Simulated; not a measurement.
# Zr3TiO8: the cell at several levels of theory, part 3 of 3

The system is Zr3TiO8, tetragonal host, a generated structure that needn't be the ground state.

Plane waves. The steps go on from the part before.

## Step 4: Relaxation with PBEsol

Start: the result of step 2.

File input.yaml:

```yaml
crystal:
  lattice:
    - [3.5670207092, 0.0, 0.0]
    - [0.0, 7.1508989749, 0.0]
    - [0.0, 0.0, 5.312970266]
  atoms:
    - { symbol: Zr, position: [0.5, 0.2486665298, 0.4989125742] }
    - { symbol: Zr, position: [0.0, 0.0, -0.009521149] }
    - { symbol: O, position: [0.5, 0.0, 0.293495055] }
    - { symbol: O, position: [0.0, 0.2622087168, 0.175617811] }
    - { symbol: O, position: [0.0, 0.2481743127, 0.6865743813] }
    - { symbol: O, position: [0.5, 0.0, 0.7978529595] }
    - { symbol: Zr, position: [0.5, 0.7513334702, 0.4989125742] }
    - { symbol: Ti, position: [0.0, 0.5, 0.009695076] }
    - { symbol: O, position: [0.5, 0.5, 0.3347776668] }
    - { symbol: O, position: [0.0, 0.7377912832, 0.175617811] }
    - { symbol: O, position: [0.0, 0.7518256873, 0.6865743813] }
    - { symbol: O, position: [0.5, 0.5, 0.8514908586] }
kpoints:
  mp_grid: { grid: [6, 4, 4] }
hamiltonian:
  xc: pbesol
scf:
  occupations: { method: fermi_dirac, width: 0.02 }
relax:
  f_tol: 0.005
  cell: {}
output:
  write_density: true
  write_potential: true
  elf: true
  volumetric_format: npy
```

The program printed:

```text
Engine: dft, x86_64-unknown-linux-gnu
Pseudopotentials: kind: paw
Pseudopotential: Zr, paw, valence charge 12, recommended cutoff 420 eV (normal), Zr.paw
Pseudopotential: O, paw, valence charge 6, recommended cutoff 420 eV (normal), O.paw
Pseudopotential: Ti, paw, valence charge 12, recommended cutoff 420 eV (normal), Ti.paw
Functional definition: PBEsol
  exchange = pbesol_x
  correlation = pbesol_c
Crystal: 12 atoms, lattice volume = 135.520 Å³
Basis set: ecut = 420 eV, 2621 PW (Γ), exchange–correlation on 48×96×72 points (8 copies of the dense FFT grid, shifted against one another)
Bands: 60, of which v1, the nominal top of the filled ones, is band 48 counted from 1 (47 counted from 0)
Symmetry: 4 space group operations
Space group: Pmm2 (ITA 25), of the structure as read, at distance tolerance 5.1e-5 Å
k-points: 36 of 96 (time reversal used)
Non-local potential: Zr, projectors of the file, l = 0: 3, l = 1: 2, l = 2: 2, l = 3: 2
Non-local potential: O, projectors of the file, l = 0: 2, l = 1: 2, l = 2: 1
Non-local potential: Ti, projectors of the file, l = 0: 3, l = 1: 2, l = 2: 3, l = 3: 1
PAW form: soft (Blöchl's): semilocal exchange-correlation on the pseudo side does not see the compensation charge
PAW frozen core: Zr, regenerated for the run's functional, and the local potential with it (the file was generated under x = pbe(κ = 0.804, μ = 0.2195149727645171), c = pbe(β = 0.06672455060314922))
PAW frozen core: O, regenerated for the run's functional, and the local potential with it (the file was generated under x = pbe(κ = 0.804, μ = 0.2195149727645171), c = pbe(β = 0.06672455060314922))
PAW frozen core: Ti, regenerated for the run's functional, and the local potential with it (the file was generated under x = pbe(κ = 0.804, μ = 0.2195149727645171), c = pbe(β = 0.06672455060314922))
PAW one-centre angular grid: Zr, 590 points (default); XC on 64 Gauss nodes
PAW one-centre angular grid: O, 110 points (default); XC on 64 Gauss nodes
PAW one-centre angular grid: Ti, 590 points (default); XC on 64 Gauss nodes
Initial density: superposition of atomic densities (neutral atoms: chi_scale 0, normalization atom), corrected by the library's trained network
Initial wavefunctions: pseudopotential atomic-orbital guess
Functional: x = pbesol(κ = 0.804, μ = 0.12345679012345678), c = pbesol(β = 0.046)
SCF iter   1: F=—  HF=-19366.212620 eV  |F-HF|=—  |Δ(HF+E_count)|=         —  Δρ=1.80e-2  dr2=3.60e-1  ethr=1.77e-3  ⟨swp⟩=5.4  Hψ=8040  notcnv=0  defer=38
preconditioner: auto → Resta (q_TF=auto, 2.576 Å⁻¹)  ε∞=4.8  [insulator: Δε(μ)=2.487 eV  Ē_g=14.760 eV  σ=0.020 eV  W_gap=1.00  n_scr=42 (ndim 8)  ℏωp=28.9 eV  f_vac=0.018  D(μ)=0.00/eV (n_scr^D=0)  ε∞_Penn≈4.8]
SCF iter   2: F=—  HF=-19366.140330 eV  |F-HF|=—  |Δ(HF+E_count)|=   7.23e-2  Δρ=7.04e-3  dr2=6.21e-2  ethr=3.75e-4  ⟨swp⟩=2.1  Hψ=3760  notcnv=0  defer=249
SCF iter   3: F=—  HF=-19366.130380 eV  |F-HF|=—  |Δ(HF+E_count)|=   9.95e-3  Δρ=2.28e-3  dr2=5.52e-3  ethr=6.47e-5  ⟨swp⟩=2.2  Hψ=3687  notcnv=0  defer=249
SCF iter   4: F=—  HF=-19366.130001 eV  |F-HF|=—  |Δ(HF+E_count)|=   3.79e-4  Δρ=1.16e-3  dr2=1.34e-3  ethr=5.75e-6  ⟨swp⟩=2.0  Hψ=2942  notcnv=0  defer=249
SCF iter   5: F=—  HF=-19366.129758 eV  |F-HF|=—  |Δ(HF+E_count)|=   2.43e-4  Δρ=3.69e-4  dr2=1.67e-4  ethr=1.39e-6  ⟨swp⟩=2.1  Hψ=2816  notcnv=0  defer=249
SCF iter   6: F=—  HF=-19366.129853 eV  |F-HF|=—  |Δ(HF+E_count)|=   9.51e-5  Δρ=1.34e-4  dr2=2.28e-5  ethr=1.74e-7  ⟨swp⟩=2.0  Hψ=2882  notcnv=0  defer=249
SCF iter   7: F=—  HF=-19366.130141 eV  |F-HF|=—  |Δ(HF+E_count)|=   2.88e-4  Δρ=9.27e-5  dr2=1.04e-5  ethr=2.37e-8  ⟨swp⟩=2.0  Hψ=3286  notcnv=0  defer=249
SCF iter   8: F=—  HF=-19366.130140 eV  |F-HF|=—  |Δ(HF+E_count)|=   6.99e-7  Δρ=2.32e-5  dr2=5.97e-7  ethr=1.09e-8  ⟨swp⟩=2.0  Hψ=3019  notcnv=0  defer=249
SCF iter   9: F=—  HF=-19366.130140 eV  |F-HF|=—  |Δ(HF+E_count)|=   6.05e-7  Δρ=1.16e-5  dr2=1.55e-7  ethr=1.04e-10  ⟨swp⟩=10.5  Hψ=18993  notcnv=0
SCF iter  10: F=-19366.130140 eV  HF=-19366.130140 eV  |F-HF|=5.68e-9  |Δ(HF+E_count)|=   9.88e-9  Δρ=3.98e-6  dr2=1.82e-8  ethr=1.04e-10  ⟨swp⟩=10.2  Hψ=17934  notcnv=0
SCF 1 converged in 10 iterations: F = -19366.130140 eV  dr2 = 1.82e-8
relax step   1: F+E_penalty+E_count = -19366.13014045 eV  Δ(F+E_penalty+E_count) = +0.000e0 eV  max|allowed force component| = 5.946e-2 eV/Å  Δτ_max = 0.0000 Å  P = -6.785 GPa  Ω = 135.520 Å³  (10 SCF iters, dr2 threshold 1.00e-7 eV, accepted)
Crystal: 12 atoms, lattice volume = 129.930 Å³
Basis set: ecut = 420 eV, 2545 PW (Γ), exchange–correlation on 48×96×72 points (8 copies of the dense FFT grid, shifted against one another)
Initial density: handed on by an earlier stage of this run
Initial wavefunctions: those handed on with the density
iter 1 solved again at ethr=6.89e-5 eV; its pass at ethr=3.10e-3 eV (dr2=6.62e-2 eV) is discarded
SCF iter   1: F=—  HF=-19366.272407 eV  |F-HF|=—  |Δ(HF+E_count)|=         —  Δρ=7.28e-3  dr2=6.61e-2  ethr=6.89e-5  ⟨swp⟩=2.2  Hψ=8865  notcnv=0  defer=1
preconditioner: auto → Resta (q_TF=auto, 2.594 Å⁻¹)  ε∞=4.8  [insulator: Δε(μ)=2.774 eV  Ē_g=15.097 eV  σ=0.020 eV  W_gap=1.00  n_scr=42 (ndim 8)  ℏωp=29.5 eV  f_vac=0.008  D(μ)=0.00/eV (n_scr^D=0)  ε∞_Penn≈4.8]
SCF iter   2: F=—  HF=-19366.260565 eV  |F-HF|=—  |Δ(HF+E_count)|=   1.18e-2  Δρ=2.79e-3  dr2=1.38e-2  ethr=6.89e-5  ⟨swp⟩=2.2  Hψ=3379  notcnv=0
SCF iter   3: F=—  HF=-19366.258589 eV  |F-HF|=—  |Δ(HF+E_count)|=   1.98e-3  Δρ=8.81e-4  dr2=1.65e-3  ethr=1.44e-5  ⟨swp⟩=2.6  Hψ=2629  notcnv=0
SCF iter   4: F=—  HF=-19366.258631 eV  |F-HF|=—  |Δ(HF+E_count)|=   4.20e-5  Δρ=2.19e-4  dr2=6.26e-5  ethr=1.72e-6  ⟨swp⟩=2.4  Hψ=3170  notcnv=0
SCF iter   5: F=—  HF=-19366.258498 eV  |F-HF|=—  |Δ(HF+E_count)|=   1.33e-4  Δρ=8.15e-5  dr2=7.44e-6  ethr=6.52e-8  ⟨swp⟩=2.0  Hψ=3058  notcnv=0
SCF iter   6: F=-19366.258500 eV  HF=-19366.258500 eV  |F-HF|=1.84e-7  |Δ(HF+E_count)|=   2.14e-6  Δρ=2.58e-5  dr2=7.86e-7  ethr=1.25e-9  ⟨swp⟩=9.4  Hψ=16748  notcnv=0
SCF 2 converged in 6 iterations: F = -19366.258500 eV  dr2 = 7.86e-7
relax step   2: F+E_penalty+E_count = -19366.25849984 eV  Δ(F+E_penalty+E_count) = -1.284e-1 eV  max|allowed force component| = 3.082e-1 eV/Å  Δτ_max = 0.0285 Å  P = +1.657 GPa  Ω = 129.930 Å³  energy of the carried Pulay correction = +2.826e-2 eV  (6 SCF iters, dr2 threshold 1.20e-6 eV, accepted)
Crystal: 12 atoms, lattice volume = 130.388 Å³
Basis set: ecut = 420 eV, 2553 PW (Γ), exchange–correlation on 48×96×72 points (8 copies of the dense FFT grid, shifted against one another)
iter 1 solved again at ethr=3.59e-6 eV; its pass at ethr=3.10e-3 eV (dr2=3.45e-3 eV) is discarded
SCF iter   1: F=—  HF=-19366.266267 eV  |F-HF|=—  |Δ(HF+E_count)|=         —  Δρ=1.57e-3  dr2=3.26e-3  ethr=3.59e-6  ⟨swp⟩=3.6  Hψ=8826  notcnv=0
preconditioner: auto → Resta (q_TF=auto, 2.593 Å⁻¹)  ε∞=4.8  [insulator: Δε(μ)=2.731 eV  Ē_g=15.020 eV  σ=0.020 eV  W_gap=1.00  n_scr=42 (ndim 8)  ℏωp=29.4 eV  f_vac=0.013  D(μ)=0.00/eV (n_scr^D=0)  ε∞_Penn≈4.8]
SCF iter   2: F=—  HF=-19366.266002 eV  |F-HF|=—  |Δ(HF+E_count)|=   2.65e-4  Δρ=7.81e-4  dr2=5.40e-4  ethr=3.39e-6  ⟨swp⟩=2.0  Hψ=3065  notcnv=0
SCF iter   3: F=—  HF=-19366.266042 eV  |F-HF|=—  |Δ(HF+E_count)|=   4.04e-5  Δρ=4.12e-4  dr2=1.94e-4  ethr=5.63e-7  ⟨swp⟩=2.0  Hψ=3284  notcnv=0
SCF iter   4: F=—  HF=-19366.266025 eV  |F-HF|=—  |Δ(HF+E_count)|=   1.73e-5  Δρ=1.73e-4  dr2=3.88e-5  ethr=2.02e-7  ⟨swp⟩=2.0  Hψ=3075  notcnv=0
SCF iter   5: F=—  HF=-19366.266021 eV  |F-HF|=—  |Δ(HF+E_count)|=   4.42e-6  Δρ=5.88e-5  dr2=4.11e-6  ethr=4.04e-8  ⟨swp⟩=2.0  Hψ=3007  notcnv=0
SCF iter   6: F=-19366.266021 eV  HF=-19366.266021 eV  |F-HF|=5.84e-8  |Δ(HF+E_count)|=   2.01e-7  Δρ=2.05e-5  dr2=4.76e-7  ethr=1.25e-9  ⟨swp⟩=9.0  Hψ=14566  notcnv=0
SCF 3 converged in 6 iterations: F = -19366.266021 eV  dr2 = 4.76e-7
  Residual-converged pass: ⟨swp⟩=1.1  Hψ=2306  notcnv=0  max |occ|·‖R‖ = 7.1e-9 eV (tolerance 1.0e-8 eV)  dr2=4.76e-7  dr2_onsite=1.49e-8  max |Δocc| = 0.0e0
relax step   3: F+E_penalty+E_count = -19366.26602085 eV  Δ(F+E_penalty+E_count) = -7.521e-3 eV  max|allowed force component| = 9.708e-2 eV/Å  Δτ_max = 0.0209 Å  P = +0.477 GPa  Ω = 130.388 Å³  energy of the carried Pulay correction = +2.590e-2 eV  (6 SCF iters, dr2 threshold 1.20e-6 eV, accepted)
[... from here on, the SCF cycles and remarks between the steps are left out ...]
relax step   4: F+E_penalty+E_count = -19366.27075397 eV  Δ(F+E_penalty+E_count) = -4.733e-3 eV  max|allowed force component| = 7.320e-2 eV/Å  Δτ_max = 0.0111 Å  P = -0.121 GPa  Ω = 130.414 Å³  energy of the carried Pulay correction = +2.576e-2 eV  (5 SCF iters, dr2 threshold 1.20e-6 eV, accepted)
relax step   5: F+E_penalty+E_count = -19366.27541462 eV  Δ(F+E_penalty+E_count) = -4.661e-3 eV  max|allowed force component| = 3.580e-2 eV/Å  Δτ_max = 0.0171 Å  P = -0.133 GPa  Ω = 130.024 Å³  energy of the carried Pulay correction = +2.777e-2 eV  (7 SCF iters, dr2 threshold 3.35e-7 eV, accepted)
relax step   6: F+E_penalty+E_count = -19366.27632208 eV  Δ(F+E_penalty+E_count) = -9.075e-4 eV  max|allowed force component| = 1.419e-2 eV/Å  Δτ_max = 0.0056 Å  P = -0.001 GPa  Ω = 129.883 Å³  energy of the carried Pulay correction = +2.850e-2 eV  (6 SCF iters, dr2 threshold 9.28e-8 eV, accepted)
relax step   7: F+E_penalty+E_count = -19366.27637159 eV  Δ(F+E_penalty+E_count) = -4.951e-5 eV  max|allowed force component| = 1.105e-2 eV/Å  Δτ_max = 0.0014 Å  P = +0.005 GPa  Ω = 129.878 Å³  energy of the carried Pulay correction = +2.853e-2 eV  (6 SCF iters, dr2 threshold 1.26e-8 eV, accepted)
relax step   8: F+E_penalty+E_count = -19366.27636648 eV  Δ(F+E_penalty+E_count) = +5.110e-6 eV  max|allowed force component| = 4.486e-3 eV/Å  Δτ_max = 0.0004 Å  P = -0.001 GPa  Ω = 129.881 Å³  energy of the carried Pulay correction = +2.851e-2 eV  (5 SCF iters, dr2 threshold 8.50e-9 eV, accepted)
relax step   9: F+E_penalty+E_count = -19366.25404157 eV  Δ(F+E_penalty+E_count) = +2.232e-2 eV  max|allowed force component| = 4.919e-3 eV/Å  Δτ_max = 0.0000 Å  P = -0.313 GPa  Ω = 129.881 Å³  stress off target by 3.76e-1 GPa  SCF on the basis re-selected at this cell (its energy is not comparable with the rows above)  (8 SCF iters)
relax step  10: F+E_penalty+E_count = -19366.25586729 eV  Δ(F+E_penalty+E_count) = -1.826e-3 eV  max|allowed force component| = 1.354e-2 eV/Å  Δτ_max = 0.0037 Å  P = +0.091 GPa  Ω = 129.581 Å³  energy of the carried Pulay correction = +1.553e-3 eV  (6 SCF iters, dr2 threshold 3.53e-7 eV, accepted)
relax step  11: F+E_penalty+E_count = -19366.25571503 eV  Δ(F+E_penalty+E_count) = +1.523e-4 eV  max|allowed force component| = 3.349e-3 eV/Å  Δτ_max = 0.0014 Å  P = +0.002 GPa  Ω = 129.615 Å³  energy of the carried Pulay correction = +1.377e-3 eV  (5 SCF iters, dr2 threshold 3.45e-8 eV, accepted)
iter 1 solved again at ethr=2.32e-8 eV; its pass at ethr=3.10e-3 eV (dr2=2.23e-5 eV) is discarded
SCF iter   1: F=—  HF=-19366.254117 eV  |F-HF|=—  |Δ(HF+E_count)|=         —  Δρ=2.01e-5  dr2=8.19e-8  ethr=2.32e-8  ⟨swp⟩=3.8  Hψ=14831  notcnv=0
SCF iter   2: F=—  HF=-19366.254378 eV  |F-HF|=—  |Δ(HF+E_count)|=   2.61e-4  Δρ=9.70e-6  dr2=2.55e-8  ethr=8.53e-11  ⟨swp⟩=2.0  Hψ=3891  notcnv=0
SCF iter   3: F=—  HF=-19366.254378 eV  |F-HF|=—  |Δ(HF+E_count)|=   2.02e-8  Δρ=4.43e-6  dr2=8.01e-9  ethr=2.65e-11  ⟨swp⟩=2.1  Hψ=2968  notcnv=0
SCF iter   4: F=—  HF=-19366.254378 eV  |F-HF|=—  |Δ(HF+E_count)|=   4.41e-9  Δρ=1.17e-6  dr2=1.59e-9  ethr=8.35e-12  ⟨swp⟩=2.0  Hψ=3758  notcnv=0
SCF iter   5: F=—  HF=-19366.254378 eV  |F-HF|=—  |Δ(HF+E_count)|=  8.37e-11  Δρ=3.54e-7  dr2=1.20e-10  ethr=1.66e-12  ⟨swp⟩=2.0  Hψ=2992  notcnv=0
SCF iter   6: F=-19366.254378 eV  HF=-19366.254378 eV  |F-HF|=3.64e-12  |Δ(HF+E_count)|=  1.09e-11  Δρ=1.41e-7  dr2=2.76e-11  ethr=1.00e-12  ⟨swp⟩=6.2  Hψ=8926  notcnv=0
SCF 12 converged in 6 iterations: F = -19366.254378 eV  dr2 = 2.76e-11
relax step  12: F+E_penalty+E_count = -19366.25437769 eV  Δ(F+E_penalty+E_count) = +1.337e-3 eV  max|allowed force component| = 3.338e-3 eV/Å  Δτ_max = 0.0000 Å  P = -0.009 GPa  Ω = 129.615 Å³  stress off target by 1.30e-2 GPa  SCF on the basis re-selected at this cell (its energy is not comparable with the rows above)  (6 SCF iters)
basis re-selected at this cell: Δ(F+E_penalty+E_count) = +1.337e-3 eV, ΔP = -0.011 GPa vs the last step (what re-selecting the basis moved, of the pressure what is left beyond the Pulay correction that the steps carried, after the strain that the cell walked since its last selection, with what the two solves' SCF thresholds leave and, on support functions, any second-order correction that the steps lacked; it is no measure of the basis error at this ecutwfc). This SCF's stress stands 1.30e-2 GPa from its target on what of the cell is left free (relax.cell.stress_tol is 5.00e-2 GPa) and its largest allowed force component is 3.34e-3 eV/Å (relax.f_tol is 5.00e-3 eV/Å): within both
SCF converged after 6 iterations
Free energy (F): -19366.254378 eV
Harris-Foulkes:  -19366.254378 eV  (|F-HF|=3.64e-12)
Internal energy: -19366.254378 eV  (E = F + TS)
E sigma→0 (E₀):  -19366.254378 eV
Fermi energy:    12.425150 eV
--- Per-component energies (eV) ---
  E_band       = -375.924088
  E_kinetic    = 2683.387064
  E_local      = -4906.589663  (includes V_loc(G=0)·N_el)
  E_nonlocal   = 622.444760
  E_hartree    = 1684.184569
  E_xc         = -1169.808545
  E_vxc        = -1452.253723  (∫ρ·V_xc dr)
  E_paw        = -10935.137252  (= ΣΔE_a)
  E_vpaw       = -691.301682  (= ΣTr[D̂ρ^β])
  E_aug_tail   = 0.019991  (compensation charges beyond the density's cutoff)
  E_ewald      = -7345.674150
  E_core_change = 0.918849  (= ΣΔE_core)
  E_smearing   = -0.000000  (= −TS)
  E_closure    = 0.000000  (closes the sum)
  Σ components = -19366.254378   (vs F -19366.254378, Δ=0.00e0)
--- Forces (eV/Å), atoms counted from 1 ---
  atom   1  Zr     0.00000000    -0.00136411     0.00003093
  atom   2  Zr     0.00000000     0.00000000     0.00107641
  atom   3  O      0.00000000     0.00000000     0.00078589
  atom   4  O      0.00000000     0.00127098     0.00010641
  atom   5  O     -0.00000000    -0.00059818     0.00077853
  atom   6  O      0.00000000     0.00000000    -0.00051944
  atom   7  Zr     0.00000000     0.00136411     0.00003093
  atom   8  Ti     0.00000000     0.00000000    -0.00333777
  atom   9  O      0.00000000     0.00000000     0.00112999
  atom  10  O      0.00000000    -0.00127098     0.00010641
  atom  11  O     -0.00000000     0.00059818     0.00077853
  atom  12  O      0.00000000     0.00000000    -0.00096574
  max |Σ_I F_I| component: 1.08e-6 eV/Å
--- Stress (GPa, compression-positive) ---
       -0.007442       0.000000       0.000000
        0.000000      -0.006037       0.000000
        0.000000       0.000000      -0.013016
  P = ⅓ Tr σ = -0.0088 GPa (-0.088 kbar)
--- Band table (eV; the first three rows and the last of 36) ---
  k-point 0: bands = ["-45.3370", "-36.4641", "-36.1941", "-36.1736", "-21.7174", "-21.6976", "-21.5789", "-14.9700", "-14.8403", "-14.7065", "-14.5081", "-14.4604", "-14.3778", "-14.2487", "-14.2352", "-14.2262", "-6.8087", "-5.6260", "-5.5657", "-5.2658", "-4.9350", "-4.8887", "-4.8886", "-4.4115", "5.8414", "6.0601", "6.1818", "6.3230", "6.4737", "6.6511", "7.7822", "7.8219", "7.8270", "7.9244", "8.2762", "8.4602", "8.5856", "8.7385", "9.3105", "9.3305", "9.4097", "9.6081", "9.8360", "10.5087", "10.6737", "10.7891", "10.8654", "10.9276", "13.8476", "14.0687", "15.1130", "15.1530", "15.4076", "15.9523", "16.0591", "16.1517", "16.2555", "16.2976", "16.6205", "17.6440"]
  k-point 1: bands = ["-45.3370", "-36.4632", "-36.1951", "-36.1736", "-21.7174", "-21.6978", "-21.5789", "-15.0061", "-14.7666", "-14.7500", "-14.5014", "-14.4442", "-14.3926", "-14.2510", "-14.2421", "-14.2260", "-6.5562", "-5.7216", "-5.6150", "-5.2781", "-5.2062", "-4.8567", "-4.7942", "-4.4501", "6.2535", "6.3740", "6.4636", "6.5869", "6.6832", "6.8842", "7.4624", "7.5067", "7.6813", "7.8177", "7.9460", "8.3344", "8.9681", "9.0491", "9.1860", "9.2113", "9.2360", "9.7885", "9.8375", "9.8534", "10.3769", "10.4941", "10.8245", "10.8727", "13.8412", "14.0315", "15.1211", "15.3016", "15.4126", "15.6909", "15.9260", "16.0149", "16.1565", "16.5041", "16.7554", "17.8306"]
  k-point 2: bands = ["-45.3369", "-36.4622", "-36.1961", "-36.1736", "-21.7174", "-21.6980", "-21.5788", "-15.0243", "-14.8102", "-14.6118", "-14.5761", "-14.4944", "-14.3392", "-14.2551", "-14.2495", "-14.2258", "-5.9476", "-5.9329", "-5.7946", "-5.6603", "-5.0436", "-4.9351", "-4.8286", "-4.4217", "6.7638", "6.7754", "6.8123", "6.8284", "7.0482", "7.2709", "7.3062", "7.4743", "7.5254", "7.6551", "8.0265", "8.0890", "8.2979", "8.5070", "8.8898", "9.0548", "9.2508", "9.5307", "9.9901", "10.1278", "10.1440", "10.1692", "10.8600", "10.9075", "13.8190", "14.0028", "15.0744", "15.3966", "15.5265", "15.5862", "15.6138", "15.9386", "16.2397", "16.5687", "16.8156", "18.0200"]
  k-point 35: bands = ["-45.3319", "-36.4401", "-36.1631", "-36.1618", "-21.7016", "-21.6942", "-21.6906", "-15.1121", "-14.9404", "-14.8107", "-14.6706", "-14.6052", "-14.5163", "-14.5078", "-14.3418", "-14.3203", "-5.5665", "-5.5106", "-5.3995", "-5.0231", "-4.8667", "-4.8578", "-4.6836", "-4.5634", "6.4850", "6.6049", "6.7262", "6.8544", "7.0848", "7.2383", "7.3290", "7.4555", "7.5551", "7.7539", "7.8322", "8.0272", "9.1679", "9.1980", "9.3552", "9.4297", "9.6144", "9.7416", "9.7463", "9.7840", "9.8980", "10.2398", "10.3387", "10.3535", "13.9082", "14.4277", "14.7171", "15.0601", "15.7404", "15.9123", "16.0031", "16.0620", "16.3561", "16.3653", "16.8602", "17.4783"]
--- Relaxed structure (10 steps of the walk, 10 accepted, 2 SCFs on fresh bases) ---
  F+E_penalty+E_count = -19366.25437769 eV   max|allowed force component| = 3.338e-3 eV/Å   (the final SCF, on the basis selected at the relaxed cell)
  cell:  # Å, volume = 129.6149 Å³
    - [3.532794813921094, 0.0, 0.0]
    - [0.0, 7.07472129872748, 0.0]
    - [0.0, 0.0, 5.1859378757817955]
  atoms:
    - { symbol: Zr, position: [0.5, 0.25051620904063737, 0.499556659926623] }
    - { symbol: Zr, position: [-1.6872711337748106e-36, -2.526960074742832e-20, -0.0075692417617376235] }
    - { symbol: O, position: [0.5, -2.526960074742832e-20, 0.2900937383855756] }
    - { symbol: O, position: [5.061813401324431e-36, 0.26147570013029947, 0.1838134984302112] }
    - { symbol: O, position: [5.061813401324431e-36, 0.2520946262218779, 0.6955089287385546] }
    - { symbol: O, position: [0.5, -2.526960074742832e-20, 0.7917078805976794] }
    - { symbol: Zr, position: [0.5, 0.7494837909593627, 0.499556659926623] }
    - { symbol: Ti, position: [-1.6872711337748106e-36, 0.5, 0.008315862709428187] }
    - { symbol: O, position: [0.5, 0.5, 0.3196137606413935] }
    - { symbol: O, position: [-1.68727113377481e-36, 0.7385242998697007, 0.1838134984302112] }
    - { symbol: O, position: [-1.6872711337748106e-36, 0.7479053737781223, 0.6955089287385546] }
    - { symbol: O, position: [0.5, 0.5, 0.8400798251368836] }
```

Wall time 67 s (1 × NVIDIA H100 80GB HBM3 with 2 threads of AMD EPYC 7R13 (Zen 3), shared host); peak host memory 1.2 GiB.

Step by step:

| step | energy change (meV/atom) | largest force (eV/Å) | pressure (GPa) | volume (Å³/atom) |
| --- | --- | --- | --- | --- |
| 1 | 0.0 | 0.0595 | -6.79 | 11.293 |
| 2 | -10.7 | 0.3082 | 1.66 | 10.828 |
| 3 | -11.3 | 0.0971 | 0.48 | 10.866 |
| 4 | -11.7 | 0.0732 | -0.12 | 10.868 |
| 5 | -12.1 | 0.0358 | -0.13 | 10.835 |
| 6 | -12.2 | 0.0142 | 0.00 | 10.824 |
| 7 | -12.2 | 0.0110 | 0.01 | 10.823 |
| 8 | -12.2 | 0.0045 | 0.00 | 10.823 |
| 9 | -10.3 | 0.0049 | -0.31 | 10.823 |
| 10 | -10.5 | 0.0135 | 0.09 | 10.798 |
| 11 | -10.5 | 0.0033 | 0.00 | 10.801 |
| 12 | -10.4 | 0.0033 | -0.01 | 10.801 |

Steps 9, 12 solve the same cell on a plane-wave basis chosen anew, so the energy can jump there without a move.

The table lists every geometry solved, with passes on a fresh basis, whose energies don't compare exactly with the rows above.

```
                       before   after   change
                a (Å)   3.567   3.533  -0.96 %
                b (Å)   7.151   7.075  -1.07 %
                c (Å)   5.313   5.186  -2.39 %
     volume (Å³/atom)  11.293  10.801  -4.36 %
shortest distance (Å)   1.915   1.917  +0.10 %
          space group    Pmm2    Pmm2     same
```

## Step 5: Results

This closing draws on all 3 parts.

```
 level  a (Å)  b (Å)  c (Å)  volume (Å³/atom)  space group  SCF geometries
   PBE  3.567  7.151  5.313            11.293         Pmm2              16
r2SCAN  3.549  7.100  5.243            11.010         Pmm2               9
PBEsol  3.533  7.075  5.186            10.801         Pmm2              12
```

What this shows: The first relaxation changed the volume by +6.7 % from the start. The volume runs from PBEsol (least) to PBE (most), a spread of 4.6 %, or 1.5 % in length if all axes shared it alike.
